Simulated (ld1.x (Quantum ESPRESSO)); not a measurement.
# Pseudopotential generation for Ho: PAW, PBEsol

Task: generate the file, and judge it by its errors in other configurations, its logarithmic derivatives, its ghosts and its cutoff.

The numbers are computed with ld1.x (Quantum ESPRESSO) 7.5 (PBEsol, scalar-relativistic, spin-unpolarised reference atom).

## Step 1: Settings

The settings as typed:

| Item | Value |
| --- | --- |
| element | holmium (Ho, Z = 67) |
| type | PAW |
| frozen core | [Kr] 4d10 |
| valence charge | 21 |
| reference configuration | 4f10 5s2 5p6 5d0 6s0 6p0 (charge +3) |
| partial waves | 5s (bound): rcut 1.80, rcutus 2.10 bohr; 6s (bound, empty): rcut 1.80, rcutus 2.10 bohr; 5p (bound): rcut 1.85, rcutus 2.05 bohr; 6p (bound, empty): rcut 1.85, rcutus 2.05 bohr; 5d (bound, empty): rcut 1.55, rcutus 2.05 bohr; 5d channel at -0.7 Ry: rcut 1.55, rcutus 2.05 bohr; 4f (bound): rcut 0.90, rcutus 1.05 bohr; 4f channel at -1.85 Ry: rcut 0.90, rcutus 1.05 bohr |
| local potential | all-electron potential smoothed inside 1.65 bohr (lloc = -1) |
| core correction | Bessel-smoothed model core, default radius (core density twice the valence density) |
| augmentation charge | PSQ, radius 0.80 bohr |

## Step 2: Generation

File Ho.in:

```
 &input
   title='Ho', zed=67., rel=1, dft='PBESOL', iswitch=3,
   config='[Xe] 4f10 5d0 6s0 6p0',
   nld=4, rlderiv=2.30, eminld=-8.0, emaxld=5.0, deld=0.04
 /
 &inputp
   pseudotype=3, lpaw=.true., tm=.true., lloc=-1, rcloc=1.65,
   nlcc=.true., new_core_ps=.true.,
   which_augfun='PSQ', rmatch_augfun=0.80,
   file_pseudopw='Ho.UPF', file_wfcaegen='ae.wfc', file_wfcncgen='nc.wfc', file_beta='beta', file_chi='chi', file_wfcusgen='us.wfc'
 /
8
5S  1  0   2.00   0.00  1.80  2.10  0.0
6S  2  0   0.00   0.00  1.80  2.10  0.0
5P  2  1   6.00   0.00  1.85  2.05  0.0
6P  3  1   0.00   0.00  1.85  2.05  0.0
5D  3  2   0.00   0.00  1.55  2.05  0.0
5D  3  2   0.00  -0.70  1.55  2.05  0.0
4F  4  3  10.00   0.00  0.90  1.05  0.0
4F  4  3   0.00  -1.85  0.90  1.05  0.0
 &test
   configts(1)='4f10 5s2 5p6 5d0 6s0 6p0'
 /
```

Started as:

```
ld1.x < Ho.in > Ho.out
```

What the program wrote to Ho.out (without the banner and most projector matrices):

```text
     Program LD1 v.7.5
     --------------------------- All-electron run ----------------------------

     Ho
     scalar relativistic calculation

     atomic number is 67.00
     dft =PBESOL   lsd =0 sic =0 latt =0  beta=0.20 tr2=1.0E-14
     Exchange-correlation= PBESOL
                           (   1   4  10   8   0   0   0)
     mesh =1265 r(mesh) =  99.01857 a.u. xmin = -7.00 dx = 0.01250
     1 Ry =  13.60569312 eV, c = 137.03599908

     n l     nl                  e(Ry)          e(Ha)          e(eV)
     1 0     1S 1( 2.00)     -4079.9972     -2039.9986    -55511.1904
     2 0     2S 1( 2.00)      -684.4875      -342.2437     -9312.9266
     2 1     2P 1( 6.00)      -606.7056      -303.3528     -8254.6498
     3 0     3S 1( 2.00)      -154.7852       -77.3926     -2105.9599
     3 1     3P 1( 6.00)      -131.0218       -65.5109     -1782.6425
     4 0     4S 1( 2.00)       -32.5115       -16.2557      -442.3411
     4 1     4P 1( 6.00)       -24.6826       -12.3413      -335.8236
     3 2     3D 1(10.00)      -100.8667       -50.4333     -1372.3610
     5 0     5S 1( 2.00)        -5.8942        -2.9471       -80.1951
     5 1     5P 1( 6.00)        -4.0093        -2.0046       -54.5487
     4 2     4D 1(10.00)       -14.1103        -7.0552      -191.9810
     4 3     4F 1(10.00)        -2.5827        -1.2914       -35.1398
     5 2     5D 1( 0.00)        -1.8287        -0.9143       -24.8805
     6 0     6S 1( 0.00)        -1.7046        -0.8523       -23.1917
     6 1     6P 1( 0.00)        -1.2800        -0.6400       -17.4150

     final scf error:  9.6E-15 reached in  24 iterations

     Etot =  -25221.263076 Ry,  -12610.631538 Ha, -343152.765586 eV

     Ekin =   27278.137462 Ry,   13639.068731 Ha,  371137.967279 eV
     Encl =  -61668.763082 Ry,  -30834.381541 Ha, -839046.265768 eV
     Eh   =    9699.605131 Ry,    4849.802566 Ha,  131969.850829 eV
     Exc  =    -530.242588 Ry,    -265.121294 Ha,   -7214.317927 eV

     normalization and overlap integrals

     s(1S/1S) =  1.000000  <r> =   0.0207  <r2> =    0.0006  r(max) =   0.0132
     s(2S/2S) =  1.000000  <r> =   0.0881  <r2> =    0.0092  r(max) =   0.0749
     s(2P/2P) =  1.000000  <r> =   0.0781  <r2> =    0.0074  r(max) =   0.0605
     s(3S/3S) =  1.000000  <r> =   0.2300  <r2> =    0.0604  r(max) =   0.2113
     s(3P/3P) =  1.000000  <r> =   0.2290  <r2> =    0.0608  r(max) =   0.2086
     s(4S/4S) =  1.000000  <r> =   0.5185  <r2> =    0.3035  r(max) =   0.4821
     s(4P/4P) =  1.000000  <r> =   0.5495  <r2> =    0.3436  r(max) =   0.5068
     s(3D/3D) =  1.000000  <r> =   0.2079  <r2> =    0.0507  r(max) =   0.1687
     s(5S/5S) =  1.000000  <r> =   1.2506  <r2> =    1.7569  r(max) =   1.1278
     s(5P/5P) =  1.000000  <r> =   1.4539  <r2> =    2.3900  r(max) =   1.2780
     s(4D/4D) =  1.000000  <r> =   0.5948  <r2> =    0.4106  r(max) =   0.5196
     s(4F/4F) =  1.000000  <r> =   0.7852  <r2> =    0.8011  r(max) =   0.5196
     s(5D/5D) =  1.000000  <r> =   2.0892  <r2> =    5.0276  r(max) =   1.7251
     s(6S/6S) =  1.000000  <r> =   2.9927  <r2> =    9.9741  r(max) =   2.7740
     s(6P/6P) =  1.000000  <r> =   3.5673  <r2> =   14.1972  r(max) =   3.3046

     ------------------------ End of All-electron run ------------------------

     --------------------- Generating PAW atomic setup --------------------

      Generating local potential from pseudized AE potential:
      Matching radius rcloc =   1.6500

      Local pseudo, rcloc= 1.641 Estimated cut-off energy=     8.72 Ry

      Computing core charge for nlcc:

       r > 0.73 : true rho core
      Core charge pseudized with two Bessel functions
      Integrated core pseudo-charge :  27.18
      Wfc-us  5S rcutus= 2.107  Estimated cut-off energy=    12.63 Ry
      Wfc-us  6S rcutus= 2.107  Estimated cut-off energy=    25.86 Ry
      Wfc-us  5P rcutus= 2.055  Estimated cut-off energy=    19.88 Ry
      Wfc-us  6P rcutus= 2.055  Estimated cut-off energy=    35.96 Ry
      Wfc-us  5D rcutus= 2.055  Estimated cut-off energy=    26.88 Ry
      Wfc-us  5D rcutus= 2.055  Estimated cut-off energy=    30.48 Ry
      Wfc-us  4F rcutus= 1.046  Estimated cut-off energy=   144.26 Ry
      Wfc-us  4F rcutus= 1.046  Estimated cut-off energy=   150.24 Ry

     Required augmentation: PSQ   radius:    0.800000

     Q pseudized with Bessel functions
     Expected ecutrho=     873.5669 due to l1=  3   l2=  3

     Estimated PAW energy = -817.884352 Ryd

     The PAW screened D coefficients
     9.20089     7.19178     0.00000     0.00000     0.00000     0.00000
     0.00000     0.00000
     7.19178     4.96252     0.00000     0.00000     0.00000     0.00000
     0.00000     0.00000
     0.00000     0.00000     2.14000     1.76197     0.00000     0.00000
     0.00000     0.00000
     0.00000     0.00000     1.76197     1.04732     0.00000     0.00000
     0.00000     0.00000
     0.00000     0.00000     0.00000     0.00000     0.44296     0.34064
     0.00000     0.00000
     0.00000     0.00000     0.00000     0.00000     0.34064     0.27096
     0.00000     0.00000
     0.00000     0.00000     0.00000     0.00000     0.00000     0.00000
    -8.00366    -4.42273
     0.00000     0.00000     0.00000     0.00000     0.00000     0.00000
    -4.42273    -2.44413

     The PAW descreened D coefficients (US)
     1.42463    -0.24929     0.00000     0.00000     0.00000     0.00000
     0.00000     0.00000
    -0.24929    -1.21619     0.00000     0.00000     0.00000     0.00000
     0.00000     0.00000
     0.00000     0.00000     1.00170    -0.16275     0.00000     0.00000
     0.00000     0.00000
     0.00000     0.00000    -0.16275    -0.69063     0.00000     0.00000
     0.00000     0.00000
     0.00000     0.00000     0.00000     0.00000     0.44394     0.37767
     0.00000     0.00000
     0.00000     0.00000     0.00000     0.00000     0.37767     0.32841
     0.00000     0.00000
     0.00000     0.00000     0.00000     0.00000     0.00000     0.00000
    -0.46229     0.06062
     0.00000     0.00000     0.00000     0.00000     0.00000     0.00000
     0.06062     0.21948

     ------------------- End of pseudopotential generation -------------------

     [... the all-electron block is printed once more ...]


     Computing logarithmic derivative in   2.31423
     Computing logarithmic derivative in   2.31423
     Computing the partial wave expansion
     R is outside the sphere for l=    0 j= 0.00
     R is outside the sphere for l=    0 j= 0.00
     R is outside the sphere for l=    1 j= 0.00
     R is outside the sphere for l=    1 j= 0.00
     R is outside the sphere for l=    2 j= 0.00
     R is outside the sphere for l=    2 j= 0.00
     R is outside the sphere for l=    3 j= 0.00
     R is outside the sphere for l=    3 j= 0.00

     ---------------------- Testing the pseudopotential ----------------------

     Ho
     scalar relativistic calculation

     atomic number is 67.00   valence charge is 21.00
     dft = SLA  PW   PSX  PSC   lsd =0 sic =0 latt =0  beta=0.20 tr2=1.0E-14
     mesh =1265 r(mesh) =  99.01857 xmin = -7.00 dx = 0.01250

     n l     nl             e AE (Ry)        e PS (Ry)    De AE-PS (Ry)
     4 3     4F   1(10.00)       -2.58273       -2.58274        0.00001
     1 0     5S   1( 2.00)       -5.89423       -5.89423        0.00000
     2 1     5P   1( 6.00)       -4.00925       -4.00926        0.00000
     3 2     5D   1( 0.00)       -1.82868       -1.82869        0.00000
     2 0     6S   1( 0.00)       -1.70456       -1.70456        0.00000
     3 1     6P   1( 0.00)       -1.27998       -1.27997       -0.00001

     eps = 8.3E-16  iter =  4

     Etot =  -25221.263076 Ry,  -12610.631538 Ha, -343152.765586 eV
     Etotps =  -817.884366 Ry,    -408.942183 Ha,  -11127.883695 eV

     Ekin =     629.148726 Ry,     314.574363 Ha,    8560.004499 eV
     Encl =   -1199.333600 Ry,    -599.666800 Ha,  -16317.764914 eV
     Ehrt =     282.543083 Ry,     141.271541 Ha,    3844.194478 eV
     Ecxc =    -530.242575 Ry,    -265.121288 Ha,   -7214.317758 eV
     (Ecc =    -108.553558 Ry,     -54.276779 Ha,   -1476.946398 eV)

     ---------------------- End of pseudopotential test ----------------------
```

Run time: 2.8 s. Hardware: 1 thread of Neoverse-V1, shared host. (Generation and the later configuration tests together.)

All-electron and pseudo partial waves u(r) = r·R(r), from the program's wave files:

| r (bohr) | 6s AE | 6s PS | 4f AE | 4f PS |
| --- | --- | --- | --- | --- |
| 0.105 | 0.0217 | 0.2017 | 0.1122 | 0.0022 |
| 0.210 | 0.1166 | 0.3898 | 0.5115 | 0.0314 |
| 0.315 | -0.1384 | 0.5521 | 0.8857 | 0.1328 |
| 0.420 | -0.2293 | 0.6785 | 1.0872 | 0.3258 |
| 0.525 | -0.1225 | 0.7624 | 1.1372 | 0.5718 |
| 0.630 | 0.0581 | 0.8005 | 1.0967 | 0.7883 |
| 0.735 | 0.2212 | 0.7934 | 1.0133 | 0.9017 |
| 0.840 | 0.3274 | 0.7451 | 0.9145 | 0.8953 |
| 0.945 | 0.3702 | 0.6622 | 0.8146 | 0.8148 |
| 1.050 | 0.3575 | 0.5529 | 0.7204 | 0.7204 |
| 1.155 | 0.3027 | 0.4263 | 0.6345 | 0.6345 |
| 1.260 | 0.2190 | 0.2913 | 0.5575 | 0.5575 |
| 1.365 | 0.1182 | 0.1555 | 0.4891 | 0.4891 |
| 1.470 | 0.0096 | 0.0249 | 0.4288 | 0.4288 |
| 1.575 | -0.0996 | -0.0963 | 0.3758 | 0.3758 |
| 1.680 | -0.2045 | -0.2061 | 0.3292 | 0.3292 |
| 1.785 | -0.3014 | -0.3037 | 0.2884 | 0.2884 |
| 1.890 | -0.3882 | -0.3894 | 0.2525 | 0.2525 |
| 1.995 | -0.4637 | -0.4639 | 0.2210 | 0.2210 |
| 2.100 | -0.5274 | -0.5274 | 0.1935 | 0.1935 |
| 2.205 | -0.5795 | -0.5795 | 0.1693 | 0.1693 |
| 2.310 | -0.6205 | -0.6205 | 0.1481 | 0.1481 |
| 2.415 | -0.6513 | -0.6513 | 0.1295 | 0.1295 |
| 2.520 | -0.6725 | -0.6725 | 0.1133 | 0.1133 |
| 2.625 | -0.6852 | -0.6852 | 0.0991 | 0.0991 |
| 2.730 | -0.6905 | -0.6905 | 0.0867 | 0.0867 |

(Part 1 of 2 ends here.)
